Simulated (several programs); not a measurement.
**Many methods on one cell: RbLiBr2 (ordering on rocksalt)**

RbLiBr2, ordered on the rocksalt lattice (R-3m) with 4 atoms a cell, relaxed with r2SCAN in the unnamed code, was computed with several methods. Space group R-3m (No. 166), trigonal; a = 4.293 Å, c = 22.488 Å in the conventional setting, 29.91 Å³ an atom. Around Li lie 6 Br at 2.88 Å; around Rb lie 6 Br at 3.36 Å; around Br lie 3 Li at 2.88 Å and 3 Rb at 3.36 Å. No spin polarisation. The prototype was imposed, so other structures may be more stable.

```cif
data_structure
_symmetry_space_group_name_H-M 'P 1'
_symmetry_Int_Tables_number 1
_cell_length_a 7.8951
_cell_length_b 7.8951
_cell_length_c 7.8951
_cell_angle_alpha 31.552
_cell_angle_beta 31.552
_cell_angle_gamma 31.552
_cell_volume 119.64
loop_
_atom_site_label
_atom_site_type_symbol
_atom_site_fract_x
_atom_site_fract_y
_atom_site_fract_z
_atom_site_occupancy
Li1 Li 0.00000 0.00000 0.00000 1
Rb1 Rb 0.50000 0.50000 0.50000 1
Br1 Br 0.26775 0.26775 0.26775 1
Br2 Br 0.73225 0.73225 0.73225 1
```

Gaps and times are for a single point on this cell; volume and bulk modulus come from each method's own relaxation or energy curve at fixed shape, which is too stiff where a cell has free coordinates or axes. Times are rough, from shared hosts (Arm Neoverse V1), and each method has its own mesh and cell size. A double dagger marks a value from a curve with shape and coordinates held. A star marks a curve whose lowest point is an end point. PM6 (MOPAC), PM7 (MOPAC), GFN1-xTB (tblite), GFN2-xTB (tblite) treat a cluster of cells at its zone centre, which samples few k points: where these miss a band edge, the gap comes out too large for that reason alone. Gaps from k meshes are read at a limited set of points (mesh, symmetry points, PBE's band edges), so each method's own least gap may be somewhat smaller. Force fields have no electrons; where one was fitted to this phase, its volume and modulus reflect the fit. xTB and the PM methods were fitted mostly to molecules, and can miss a solid's gap by electronvolts. Minimal bases can be far off for gaps. Times of the plane-wave rungs are withheld (a dash), since they come from other jobs, hosts and meshes; the meshes of hybrids and Hartree-Fock don't converge their gaps to the digits shown. Curves at held shape can't give the bulk modulus of a layered or molecular crystal, so none is listed. GLLB-SC's gap includes the derivative discontinuity. G0W0 is at finite bands, cutoff and mesh. d marks a direct gap, i an indirect one (no mark: not told apart), a dash a value that wasn't computed or didn't pass its checks.

```tsv
method	kind	gap (eV)	own volume (Å³/atom)	bulk modulus (GPa)	atoms computed	processor time
ffield.eim (LAMMPS)	force field	–	–	–	4	–
light PBE (260 eV, its own mesh)	light plane-wave	4.19 d	–	–	4	1.5 s
GFN1-xTB (tblite)	tight binding	1.78	–	–	cluster	–
GFN2-xTB (tblite)	tight binding	5.90	32.96*‡	–	cluster	–
PBE	semilocal	4.17 d	30.77	–	4	–
PM7 (MOPAC)	semi-empirical	4.27	–	–	cluster	–
PM6 (MOPAC)	semi-empirical	8.81	–	–	cluster	–
PBE/single zeta (GPAW)	small basis	3.63 d	–	–	4	–
r2SCAN	semilocal	4.81 d	29.91	–	4	–
PBE/SZV (CP2K)	small basis	3.26 d	33.45*‡	–	4	–
PBE/DZVP (CP2K)	small basis	4.15 d	31.13‡	–	4	–
GLLB-SC (GPAW)	model potential	7.84	–	–	4	–
G0W0@PBE (140 eV screening cutoff)	many-body	6.40	–	–	4	–
```

Against r2SCAN (4.81 eV) the nearest gap at the points sampled is that of PM7 (MOPAC) (-0.54 eV) and the farthest that of PM6 (MOPAC) (+3.99 eV). r2SCAN is only a yardstick of convenience: semilocal gaps usually lie below measured ones, which GLLB-SC and hybrids aim to mend.

Volumes against r2SCAN's: PBE +2.9 %.

Spin-orbit coupling is left out.
